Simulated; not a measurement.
# Cd3Te2S: a trial structure relaxed, part 2 of 3

The task: take a trial cell of Cd3Te2S to zero force and stress.

DFT PBE, scalar-relativistic, plane waves, PAW. The steps go on from the part before.

**3. Relaxation on the finer mesh**

File input.yaml:

```yaml
crystal:
  lattice:
    - [6.42569263, 0.0, 0.0]
    - [-3.21284631, 5.56481305, 0.0]
    - [0.0, 0.0, 4.55449327]
  atoms:
    - { symbol: Cd, position: [0.5, 0.0, 0.5] }
    - { symbol: Cd, position: [0.0, 0.5, 0.5] }
    - { symbol: Cd, position: [0.5, 0.5, 0.5] }
    - { symbol: Te, position: [0.33333333, 0.66666667, 0.0] }
    - { symbol: Te, position: [0.66666667, 0.33333333, 0.0] }
    - { symbol: S, position: [0.0, 0.0, 0.0] }
basis:
  ecutwfc: 420
kpoints:
  mp_grid: { grid: [9, 9, 8] }
hamiltonian:
  xc: pbe
scf:
  occupations: { method: gaussian, width: 0.1 }
output:
  forces: true
  stress: true
  eigenvalues: true
relax:
  adjacent_minimum: "off"
  f_tol: 0.01
  max_steps: 80
  cell: { stress_tol: 0.05 }
```

The run is started by

```console
> dft run input.yaml --threads 1 --pin off --max-ram 2048MiB --backend cpu --events-out ev --progress --plain --runs-dir out
```

Standard output:

```text
Warning: RAYON_NUM_THREADS=1 ignored (pool sized by the plan → 1); use --threads N
Engine: dft, x86_64-unknown-linux-gnu
Pseudopotentials: kind: paw
Pseudopotential: Cd, paw, valence charge 20, recommended cutoff 420 eV (normal), Cd.paw
Pseudopotential: Te, paw, valence charge 16, recommended cutoff 420 eV (normal), Te.paw
Pseudopotential: S, paw, valence charge 6, recommended cutoff 420 eV (normal), S.paw
Functional definition: PBE
  parameter kappa = 0.804
  parameter beta = 0.06672455060314922
  exchange = pbe_x(kappa = kappa, mu = beta*pi^2/3)
  correlation = pbe_c(beta = beta)
Crystal: 6 atoms, lattice volume = 162.859 Å³
Basis set: ecut = 420 eV, 3231 PW (Γ), exchange–correlation on 90×90×64 points (8 copies of the dense FFT grid, shifted against one another)
Bands: 59, of which v1, the nominal top of the filled ones, is band 49 counted from 1 (48 counted from 0)
Symmetry: 24 space group operations
Space group: P6/mmm (ITA 191), of the structure as read, at distance tolerance 5.5e-5 Å
k-points: 60 of 648
Non-local potential: Cd, projectors of the file, l = 0: 3, l = 1: 2, l = 2: 2, l = 3: 1
Non-local potential: Te, projectors of the file, l = 0: 2, l = 1: 2, l = 2: 2, l = 3: 2
Non-local potential: S, projectors of the file, l = 0: 2, l = 1: 2, l = 2: 2
PAW form: soft (Blöchl's): semilocal exchange-correlation on the pseudo side does not see the compensation charge
PAW one-centre angular grid: Cd, 590 points (default); XC on 64 Gauss nodes
PAW one-centre angular grid: Te, 590 points (default); XC on 64 Gauss nodes
PAW one-centre angular grid: S, 110 points (default); XC on 64 Gauss nodes
Initial density: superposition of atomic densities (neutral atoms: chi_scale 0, normalization atom), corrected by the library's trained network
Initial wavefunctions: pseudopotential atomic-orbital guess
Functional: x = pbe(κ = 0.804, μ = 0.2195149727645171), c = pbe(β = 0.06672455060314922)
SCF iter   1: F=—  HF=-39622.821101 eV  |F-HF|=—  |Δ(HF+E_count)|=         —  Δρ=3.07e-3  dr2=3.80e-2  ethr=1.77e-3  ⟨swp⟩=7.6  Hψ=13796  notcnv=0  defer=50
preconditioner: auto → LDOS  [metal: Δε(μ)=0.012 eV  Ē_g=10.905 eV  σ=0.100 eV  W_gap=0.07  n_scr=44 (ndim 8)  ℏωp=21.4 eV  f_vac=0.041  D(μ)=5.22/eV (n_scr^D=44)  β→1.0]
SCF iter   2: F=—  HF=-39622.815129 eV  |F-HF|=—  |Δ(HF+E_count)|=   5.97e-3  Δρ=1.60e-3  dr2=3.33e-3  ethr=3.88e-5  ⟨swp⟩=2.0  Hψ=5729  notcnv=0  defer=74
SCF iter   3: F=—  HF=-39622.815450 eV  |F-HF|=—  |Δ(HF+E_count)|=   3.22e-4  Δρ=1.34e-3  dr2=2.78e-3  ethr=3.39e-6  ⟨swp⟩=2.0  Hψ=6279  notcnv=0  defer=74
SCF iter   4: F=—  HF=-39622.814695 eV  |F-HF|=—  |Δ(HF+E_count)|=   7.55e-4  Δρ=2.08e-4  dr2=1.07e-4  ethr=2.83e-6  ⟨swp⟩=2.0  Hψ=5788  notcnv=0  defer=74
SCF iter   5: F=—  HF=-39622.814685 eV  |F-HF|=—  |Δ(HF+E_count)|=   9.57e-6  Δρ=3.91e-5  dr2=2.83e-6  ethr=1.09e-7  ⟨swp⟩=2.0  Hψ=4776  notcnv=0  defer=74
SCF iter   6: F=—  HF=-39622.814700 eV  |F-HF|=—  |Δ(HF+E_count)|=   1.48e-5  Δρ=1.16e-5  dr2=5.44e-7  ethr=2.89e-9  ⟨swp⟩=2.0  Hψ=4970  notcnv=0  defer=74
SCF iter   7: F=-39622.814700 eV  HF=-39622.814700 eV  |F-HF|=2.16e-9  |Δ(HF+E_count)|=   2.49e-8  Δρ=1.82e-6  dr2=4.74e-9  ethr=1.02e-10  ⟨swp⟩=9.3  Hψ=16783  notcnv=0
SCF 1 converged in 7 iterations: F = -39622.814700 eV  dr2 = 4.74e-9
relax step   1: F+E_penalty+E_count = -39622.81470006 eV  Δ(F+E_penalty+E_count) = +0.000e0 eV  max|allowed force component| = 5.493e-18 eV/Å  Δτ_max = 0.0000 Å  P = +3.908 GPa  Ω = 162.859 Å³  (7 SCF iters, dr2 threshold 1.00e-7 eV, accepted)
Crystal: 6 atoms, lattice volume = 179.690 Å³
Basis set: ecut = 420 eV, 3531 PW (Γ), exchange–correlation on 90×90×64 points (8 copies of the dense FFT grid, shifted against one another)
Initial density: handed on by an earlier stage of this run
Initial wavefunctions: those handed on with the density
iter 1 solved again at ethr=5.98e-5 eV; its pass at ethr=3.10e-3 eV (dr2=5.86e-2 eV) is discarded
SCF iter   1: F=—  HF=-39623.121913 eV  |F-HF|=—  |Δ(HF+E_count)|=         —  Δρ=3.23e-3  dr2=5.92e-2  ethr=5.98e-5  ⟨swp⟩=2.1  Hψ=18132  notcnv=0
preconditioner: auto → LDOS  [metal: Δε(μ)=0.020 eV  Ē_g=10.536 eV  σ=0.100 eV  W_gap=0.11  n_scr=44 (ndim 8)  ℏωp=20.4 eV  f_vac=0.060  D(μ)=5.96/eV (n_scr^D=44)  β→1.0]
SCF iter   2: F=—  HF=-39623.110611 eV  |F-HF|=—  |Δ(HF+E_count)|=   1.13e-2  Δρ=1.28e-3  dr2=6.34e-3  ethr=5.98e-5  ⟨swp⟩=2.0  Hψ=4283  notcnv=0
SCF iter   3: F=—  HF=-39623.110426 eV  |F-HF|=—  |Δ(HF+E_count)|=   1.85e-4  Δρ=1.07e-3  dr2=2.55e-3  ethr=6.47e-6  ⟨swp⟩=2.4  Hψ=6340  notcnv=0
SCF iter   4: F=—  HF=-39623.109930 eV  |F-HF|=—  |Δ(HF+E_count)|=   4.96e-4  Δρ=3.76e-4  dr2=2.31e-4  ethr=2.60e-6  ⟨swp⟩=2.3  Hψ=5983  notcnv=0
SCF iter   5: F=—  HF=-39623.109917 eV  |F-HF|=—  |Δ(HF+E_count)|=   1.31e-5  Δρ=5.48e-5  dr2=5.26e-6  ethr=2.36e-7  ⟨swp⟩=2.2  Hψ=6079  notcnv=0
SCF iter   6: F=-39623.109917 eV  HF=-39623.109917 eV  |F-HF|=1.86e-7  |Δ(HF+E_count)|=   1.77e-7  Δρ=1.57e-5  dr2=5.41e-7  ethr=6.12e-10  ⟨swp⟩=8.0  Hψ=14785  notcnv=0
SCF 2 converged in 6 iterations: F = -39623.109917 eV  dr2 = 5.41e-7
relax step   2: F+E_penalty+E_count = -39623.10991741 eV  Δ(F+E_penalty+E_count) = -2.952e-1 eV  max|allowed force component| = 8.384e-18 eV/Å  Δτ_max = 0.0000 Å  P = +0.170 GPa  Ω = 179.690 Å³  energy of the carried Pulay correction = -3.705e-3 eV  (6 SCF iters, dr2 threshold 6.00e-7 eV, accepted)
Crystal: 6 atoms, lattice volume = 188.946 Å³
Basis set: ecut = 420 eV, 3681 PW (Γ), exchange–correlation on 90×90×64 points (8 copies of the dense FFT grid, shifted against one another)
iter 1 solved again at ethr=3.50e-4 eV; its pass at ethr=3.10e-3 eV (dr2=3.43e-1 eV) is discarded
SCF iter   1: F=—  HF=-39623.431363 eV  |F-HF|=—  |Δ(HF+E_count)|=         —  Δρ=1.08e-2  dr2=3.41e-1  ethr=3.50e-4  ⟨swp⟩=2.0  Hψ=17973  notcnv=0
preconditioner: auto → LDOS  [metal: Δε(μ)=0.001 eV  Ē_g=10.464 eV  σ=0.100 eV  W_gap=0.01  n_scr=44 (ndim 8)  ℏωp=19.9 eV  f_vac=0.072  D(μ)=8.23/eV (n_scr^D=68)  β→1.0]
SCF iter   2: F=—  HF=-39623.431065 eV  |F-HF|=—  |Δ(HF+E_count)|=   2.98e-4  Δρ=1.26e-2  dr2=2.31e-1  ethr=3.48e-4  ⟨swp⟩=2.0  Hψ=5631  notcnv=0
SCF iter   3: F=—  HF=-39623.391283 eV  |F-HF|=—  |Δ(HF+E_count)|=   3.98e-2  Δρ=2.81e-3  dr2=3.51e-2  ethr=2.36e-4  ⟨swp⟩=2.0  Hψ=4815  notcnv=0
SCF iter   4: F=—  HF=-39623.386993 eV  |F-HF|=—  |Δ(HF+E_count)|=   4.29e-3  Δρ=7.61e-4  dr2=4.05e-3  ethr=3.58e-5  ⟨swp⟩=1.9  Hψ=4405  notcnv=0
SCF iter   5: F=—  HF=-39623.386810 eV  |F-HF|=—  |Δ(HF+E_count)|=   1.82e-4  Δρ=5.10e-4  dr2=4.79e-4  ethr=4.13e-6  ⟨swp⟩=2.4  Hψ=4862  notcnv=0
SCF iter   6: F=—  HF=-39623.386839 eV  |F-HF|=—  |Δ(HF+E_count)|=   2.90e-5  Δρ=1.57e-4  dr2=6.58e-5  ethr=4.89e-7  ⟨swp⟩=2.6  Hψ=6414  notcnv=0
SCF iter   7: F=—  HF=-39623.386831 eV  |F-HF|=—  |Δ(HF+E_count)|=   8.05e-6  Δρ=2.18e-5  dr2=1.05e-6  ethr=6.71e-8  ⟨swp⟩=2.2  Hψ=4794  notcnv=0
SCF iter   8: F=-39623.386832 eV  HF=-39623.386832 eV  |F-HF|=1.53e-8  |Δ(HF+E_count)|=   4.58e-7  Δρ=5.03e-6  dr2=5.64e-8  ethr=6.12e-10  ⟨swp⟩=8.8  Hψ=14495  notcnv=0
the search or the solves at the SCF's close seem to have found levels that the self-consistency loop had missed (the run counts 1). By its estimate they hold under 1e-12 electrons; where the run keeps them, the occupations were computed again with them
SCF 3 converged in 8 iterations: F = -39623.386832 eV  dr2 = 5.64e-8
relax step   3: F+E_penalty+E_count = -39623.38683179 eV  Δ(F+E_penalty+E_count) = -2.769e-1 eV  max|allowed force component| = 2.506e-18 eV/Å  Δτ_max = 0.0000 Å  P = -0.492 GPa  Ω = 188.946 Å³  energy of the carried Pulay correction = -5.382e-3 eV  (8 SCF iters, dr2 threshold 6.00e-7 eV, accepted)
[... from here on, the SCF cycles and remarks between the steps are left out ...]
relax step   4: F+E_penalty+E_count = -39623.62101849 eV  Δ(F+E_penalty+E_count) = -2.342e-1 eV  max|allowed force component| = 5.204e-18 eV/Å  Δτ_max = 0.0000 Å  P = -0.195 GPa  Ω = 191.194 Å³  energy of the carried Pulay correction = -5.634e-3 eV  (8 SCF iters, dr2 threshold 6.00e-7 eV, accepted)
relax step   5: F+E_penalty+E_count = -39623.62936170 eV  Δ(F+E_penalty+E_count) = -8.343e-3 eV  max|allowed force component| = 2.795e-18 eV/Å  Δτ_max = 0.0000 Å  P = -0.025 GPa  Ω = 192.853 Å³  energy of the carried Pulay correction = -5.774e-3 eV  (7 SCF iters, dr2 threshold 6.00e-7 eV, accepted)
relax step   6: F+E_penalty+E_count = -39623.65500191 eV  Δ(F+E_penalty+E_count) = -2.564e-2 eV  max|allowed force component| = 1.735e-18 eV/Å  Δτ_max = 0.0000 Å  P = +0.598 GPa  Ω = 189.009 Å³  energy of the carried Pulay correction = -5.131e-3 eV  (6 SCF iters, dr2 threshold 6.00e-7 eV, accepted)
relax step   7: F+E_penalty+E_count = -39623.65995930 eV  Δ(F+E_penalty+E_count) = -4.957e-3 eV  max|allowed force component| = 7.903e-18 eV/Å  Δτ_max = 0.0000 Å  P = +0.041 GPa  Ω = 191.681 Å³  energy of the carried Pulay correction = -5.634e-3 eV  (5 SCF iters, dr2 threshold 6.00e-7 eV, accepted)
relax step   8: F+E_penalty+E_count = -39623.65995993 eV  Δ(F+E_penalty+E_count) = -6.368e-7 eV  max|allowed force component| = 3.469e-18 eV/Å  Δτ_max = 0.0000 Å  P = -0.001 GPa  Ω = 191.904 Å³  energy of the carried Pulay correction = -5.675e-3 eV  (5 SCF iters, dr2 threshold 7.07e-9 eV, accepted)
relax step   9: F+E_penalty+E_count = -39623.70603191 eV  Δ(F+E_penalty+E_count) = -4.607e-2 eV  max|allowed force component| = 2.795e-18 eV/Å  Δτ_max = 0.0000 Å  P = +0.531 GPa  Ω = 191.904 Å³  stress off target by 7.80e-1 GPa  SCF on the basis re-selected at this cell (its energy is not comparable with the rows above)  (9 SCF iters)
relax step  10: F+E_penalty+E_count = -39623.71888052 eV  Δ(F+E_penalty+E_count) = -1.285e-2 eV  max|allowed force component| = 3.469e-18 eV/Å  Δτ_max = 0.0000 Å  P = +0.228 GPa  Ω = 194.748 Å³  energy of the carried Pulay correction = -5.703e-4 eV  (5 SCF iters, dr2 threshold 6.00e-7 eV, accepted)
relax step  11: F+E_penalty+E_count = -39623.72176788 eV  Δ(F+E_penalty+E_count) = -2.887e-3 eV  max|allowed force component| = 3.686e-18 eV/Å  Δτ_max = 0.0000 Å  P = +0.014 GPa  Ω = 196.959 Å³  energy of the carried Pulay correction = -1.004e-3 eV  (5 SCF iters, dr2 threshold 2.89e-7 eV, accepted)
Basis set: ecut = 420 eV, 3877 PW (Γ), exchange–correlation on 108×108×54 points (8 copies of the dense FFT grid, shifted against one another)
iter 1 solved again at ethr=2.74e-7 eV; its pass at ethr=3.10e-3 eV (dr2=2.68e-4 eV) is discarded
SCF iter   1: F=—  HF=-39623.721528 eV  |F-HF|=—  |Δ(HF+E_count)|=         —  Δρ=1.57e-4  dr2=2.06e-6  ethr=2.74e-7  ⟨swp⟩=3.5  Hψ=22519  notcnv=0
preconditioner: auto → LDOS  [metal: Δε(μ)=0.012 eV  Ē_g=10.468 eV  σ=0.100 eV  W_gap=0.07  n_scr=44 (ndim 8)  ℏωp=19.4 eV  f_vac=0.119  D(μ)=6.26/eV (n_scr^D=44)  β→1.0]
SCF iter   2: F=—  HF=-39623.722723 eV  |F-HF|=—  |Δ(HF+E_count)|=   1.19e-3  Δρ=2.76e-5  dr2=9.65e-7  ethr=2.11e-9  ⟨swp⟩=2.8  Hψ=6685  notcnv=0
SCF iter   3: F=—  HF=-39623.722721 eV  |F-HF|=—  |Δ(HF+E_count)|=   1.47e-6  Δρ=1.41e-5  dr2=2.48e-7  ethr=9.85e-10  ⟨swp⟩=2.0  Hψ=6375  notcnv=0
SCF iter   4: F=—  HF=-39623.722722 eV  |F-HF|=—  |Δ(HF+E_count)|=   1.03e-6  Δρ=3.21e-6  dr2=1.58e-8  ethr=2.53e-10  ⟨swp⟩=2.8  Hψ=6707  notcnv=0
SCF iter   5: F=—  HF=-39623.722723 eV  |F-HF|=—  |Δ(HF+E_count)|=   8.73e-8  Δρ=8.34e-7  dr2=2.26e-9  ethr=1.61e-11  ⟨swp⟩=2.0  Hψ=5765  notcnv=0
SCF iter   6: F=—  HF=-39623.722723 eV  |F-HF|=—  |Δ(HF+E_count)|=   2.02e-9  Δρ=2.52e-7  dr2=2.65e-10  ethr=2.31e-12  ⟨swp⟩=2.0  Hψ=5040  notcnv=0
SCF iter   7: F=-39623.722723 eV  HF=-39623.722723 eV  |F-HF|=1.46e-11  |Δ(HF+E_count)|=  2.62e-10  Δρ=1.81e-7  dr2=5.51e-11  ethr=1.00e-12  ⟨swp⟩=5.4  Hψ=11919  notcnv=0
SCF 12 converged in 7 iterations: F = -39623.722723 eV  dr2 = 5.51e-11
relax step  12: F+E_penalty+E_count = -39623.72272251 eV  Δ(F+E_penalty+E_count) = -9.546e-4 eV  max|allowed force component| = 3.686e-18 eV/Å  Δτ_max = 0.0000 Å  P = +0.011 GPa  Ω = 196.959 Å³  stress off target by 1.58e-2 GPa  SCF on the basis re-selected at this cell (its energy is not comparable with the rows above)  (7 SCF iters)
basis re-selected at this cell: Δ(F+E_penalty+E_count) = -9.546e-4 eV, ΔP = -0.003 GPa vs the last step (what re-selecting the basis moved, of the pressure what is left beyond the Pulay correction that the steps carried, after the strain that the cell walked since its last selection, with what the two solves' SCF thresholds leave and, on support functions, any second-order correction that the steps lacked; it is no measure of the basis error at this ecutwfc). The dense FFT grid was sized anew with the basis: this SCF ran on 54×54×27 points, the steps before it on 50×50×30, so part of this shift can come from that change (see relax.cell in the input reference). This SCF's stress stands 1.58e-2 GPa from its target on what of the cell is left free (relax.cell.stress_tol is 5.00e-2 GPa) and its largest allowed force component is 3.69e-18 eV/Å (relax.f_tol is 1.00e-2 eV/Å): within both
SCF converged after 7 iterations
Free energy (F): -39623.722723 eV
Harris-Foulkes:  -39623.722723 eV  (|F-HF|=1.46e-11)
Internal energy: -39623.691449 eV  (E = F + TS)
E sigma→0 (E₀):  -39623.707086 eV
Entropy (-TS):   -0.031273 eV (-5.212 meV/atom)
Fermi energy:    6.888233 eV
--- Per-component energies (eV) ---
  E_band       = -2181.386753
  E_kinetic    = 1977.641314
  E_local      = -16722.334165  (includes V_loc(G=0)·N_el)
  E_nonlocal   = -492.059489
  E_hartree    = 8198.802393
  E_xc         = -871.411062
  E_vxc        = -954.371061  (∫ρ·V_xc dr)
  E_paw        = -22175.776054  (= ΣΔE_a)
  E_vpaw       = -2387.867586  (= ΣTr[D̂ρ^β])
  E_aug_tail   = -0.000318  (compensation charges beyond the density's cutoff)
  E_ewald      = -9538.554068
  E_smearing   = -0.031273  (= −TS)
  E_closure    = 0.000000  (closes the sum)
  Σ components = -39623.722723   (vs F -39623.722723, Δ=0.00e0)
--- Forces (eV/Å), atoms counted from 1 ---
  atom   1  Cd     0.00000000     0.00000000     0.00000000
  atom   2  Cd    -0.00000000     0.00000000     0.00000000
  atom   3  Cd     0.00000000     0.00000000     0.00000000
  atom   4  Te     0.00000000     0.00000000     0.00000000
  atom   5  Te     0.00000000    -0.00000000    -0.00000000
  atom   6  S      0.00000000    -0.00000000     0.00000000
  max |Σ_I F_I| component: 5.78e-19 eV/Å
--- Stress (GPa, compression-positive) ---
        0.008313      -0.000000      -0.000000
        0.000000       0.008313       0.000000
       -0.000000      -0.000000       0.015778
  P = ⅓ Tr σ = 0.0108 GPa (0.108 kbar)
--- Band table (eV; the first three rows and the last of 60) ---
  k-point 0: bands = ["-95.6914", "-95.6914", "-95.6914", "-56.7791", "-56.7791", "-56.7786", "-56.7529", "-56.7514", "-56.7514", "-56.7343", "-56.7342", "-56.7342", "-29.9088", "-29.9081", "-29.8972", "-29.8972", "-29.8969", "-29.8969", "-29.8612", "-29.8612", "-29.8604", "-29.8604", "-5.1585", "-4.3155", "-3.4299", "-1.9725", "-1.8083", "-1.7634", "-1.7634", "-1.7221", "-1.7221", "-1.6506", "-1.6506", "-1.5187", "-1.5187", "-1.5163", "-1.5163", "-1.4813", "-1.4242", "-1.3469", "2.3770", "2.3770", "4.1939", "4.1939", "5.1421", "6.1890", "6.5769", "6.5769", "6.9372", "7.2262", "9.8777", "10.6628", "10.6628", "10.6896", "10.6896", "11.8882", "12.2909", "12.2909", "12.8128"]
  k-point 1: bands = ["-95.6914", "-95.6914", "-95.6914", "-56.7791", "-56.7791", "-56.7786", "-56.7529", "-56.7514", "-56.7514", "-56.7344", "-56.7343", "-56.7343", "-29.9081", "-29.9075", "-29.8973", "-29.8973", "-29.8971", "-29.8971", "-29.8611", "-29.8611", "-29.8605", "-29.8605", "-5.0516", "-4.3439", "-3.4050", "-1.8191", "-1.8044", "-1.7483", "-1.7483", "-1.6936", "-1.6936", "-1.6849", "-1.6849", "-1.5278", "-1.5278", "-1.5124", "-1.5124", "-1.4885", "-1.4236", "-1.3784", "2.4855", "2.4855", "3.9234", "4.3739", "4.3739", "5.8423", "6.6413", "6.6413", "6.9561", "7.4016", "9.5731", "9.5731", "10.5718", "10.5718", "11.2165", "12.3005", "12.6570", "12.6570", "12.9725"]
  k-point 2: bands = ["-95.6914", "-95.6914", "-95.6914", "-56.7791", "-56.7791", "-56.7786", "-56.7529", "-56.7514", "-56.7514", "-56.7345", "-56.7344", "-56.7344", "-29.9066", "-29.9061", "-29.8976", "-29.8976", "-29.8974", "-29.8974", "-29.8611", "-29.8611", "-29.8605", "-29.8605", "-4.7562", "-4.4050", "-3.3425", "-1.8255", "-1.7646", "-1.7646", "-1.7302", "-1.7302", "-1.6122", "-1.6122", "-1.5492", "-1.5492", "-1.5057", "-1.4967", "-1.4967", "-1.4633", "-1.4223", "-1.4001", "2.5500", "2.8157", "2.8157", "4.2263", "4.8663", "4.8663", "6.4745", "6.8076", "6.8076", "7.8908", "7.8908", "8.6677", "10.0797", "10.0797", "12.7606", "12.9401", "12.9401", "13.0394", "13.0394"]
  k-point 59: bands = ["-95.6914", "-95.6914", "-95.6914", "-56.7791", "-56.7788", "-56.7788", "-56.7522", "-56.7522", "-56.7514", "-56.7347", "-56.7347", "-56.7346", "-29.9042", "-29.9042", "-29.8983", "-29.8980", "-29.8980", "-29.8977", "-29.8611", "-29.8607", "-29.8607", "-29.8603", "-4.3361", "-4.3361", "-3.2757", "-1.8391", "-1.8246", "-1.8246", "-1.6721", "-1.6046", "-1.5794", "-1.5794", "-1.5633", "-1.5633", "-1.5466", "-1.4896", "-1.4896", "-1.4554", "-1.2328", "-1.2328", "1.7010", "1.7010", "3.7012", "4.8343", "4.8343", "5.0845", "6.2207", "6.3893", "6.8662", "6.8662", "7.3714", "7.3714", "10.7673", "11.1399", "11.6186", "11.6186", "11.7422", "11.7422", "11.7937"]
--- Relaxed structure (10 steps of the walk, 10 accepted, 2 SCFs on fresh bases) ---
  F+E_penalty+E_count = -39623.72272251 eV   max|allowed force component| = 3.686e-18 eV/Å   (the final SCF, on the basis selected at the relaxed cell)
  cell:  # Å, volume = 196.9587 Å³
    - [7.524959753888785, -3.380598468683095e-9, -6.79847477659475e-34]
    - [-3.762479874016708, 6.516806311013485, 1.4366867641855158e-34]
    - [9.102024915660386e-34, -1.6062396909988919e-34, 4.016392829287075]
  atoms:
    - { symbol: Cd, position: [0.4999999999999999, 1.2323825587787135e-35, 0.49999999999999994] }
    - { symbol: Cd, position: [5.551115123125783e-17, 0.5, 0.49999999999999994] }
    - { symbol: Cd, position: [0.4999999999999999, 0.49999999999999994, 0.49999999999999994] }
    - { symbol: Te, position: [0.33333333333333326, 0.6666666666666666, -1.7721183163206065e-34] }
    - { symbol: Te, position: [0.6666666666666664, 0.33333333333333326, -1.6509854812761657e-34] }
    - { symbol: S, position: [-1.0386489111729613e-34, 1.557107642064069e-34, 2.0234689490378208e-35] }
```

Wall time 3.5 min (1 thread of Intel Xeon 6975P-C (Granite Rapids), shared host); peak memory 0.82 GiB.

Step by step:

| step | E - E(step 1) (eV/cell) | largest force component (eV/Å) | pressure (GPa) | volume (Å³) |
| --- | --- | --- | --- | --- |
| 1 | 0.0000 | 0.0000 | 3.91 | 162.86 |
| 2 | -0.2952 | 0.0000 | 0.17 | 179.69 |
| 3 | -0.5721 | 0.0000 | -0.49 | 188.95 |
| 4 | -0.8063 | 0.0000 | -0.19 | 191.19 |
| 5 | -0.8147 | 0.0000 | -0.03 | 192.85 |
| 6 | -0.8403 | 0.0000 | 0.60 | 189.01 |
| 7 | -0.8453 | 0.0000 | 0.04 | 191.68 |
| 8 | -0.8453 | 0.0000 | 0.00 | 191.90 |
| 9 | -0.8913 | 0.0000 | 0.53 | 191.90 |
| 10 | -0.9042 | 0.0000 | 0.23 | 194.75 |
| 11 | -0.9071 | 0.0000 | 0.01 | 196.96 |
| 12 | -0.9080 | 0.0000 | 0.01 | 196.96 |

Step 1 is the start. Steps 9, 12 each repeat the geometry before them on a plane-wave basis chosen anew, so the energy can jump there without any move.

|  | before | after | change |
| --- | --- | --- | --- |
| a (Å) | 6.426 | 7.525 | +17.1 % |
| b (Å) | 6.426 | 7.525 | +17.1 % |
| c (Å) | 4.554 | 4.016 | -11.8 % |
| volume (Å³/atom) | 27.14 | 32.83 | +20.9 % |
| shortest distance (Å) | 2.937 | 2.958 | +0.7 % |
| space group (0.01 Å) | P6/mmm | P6/mmm | same |

The run keeps the 24 symmetry operations of the start, so it could not have lowered the symmetry.

[end of part 2 of 3]
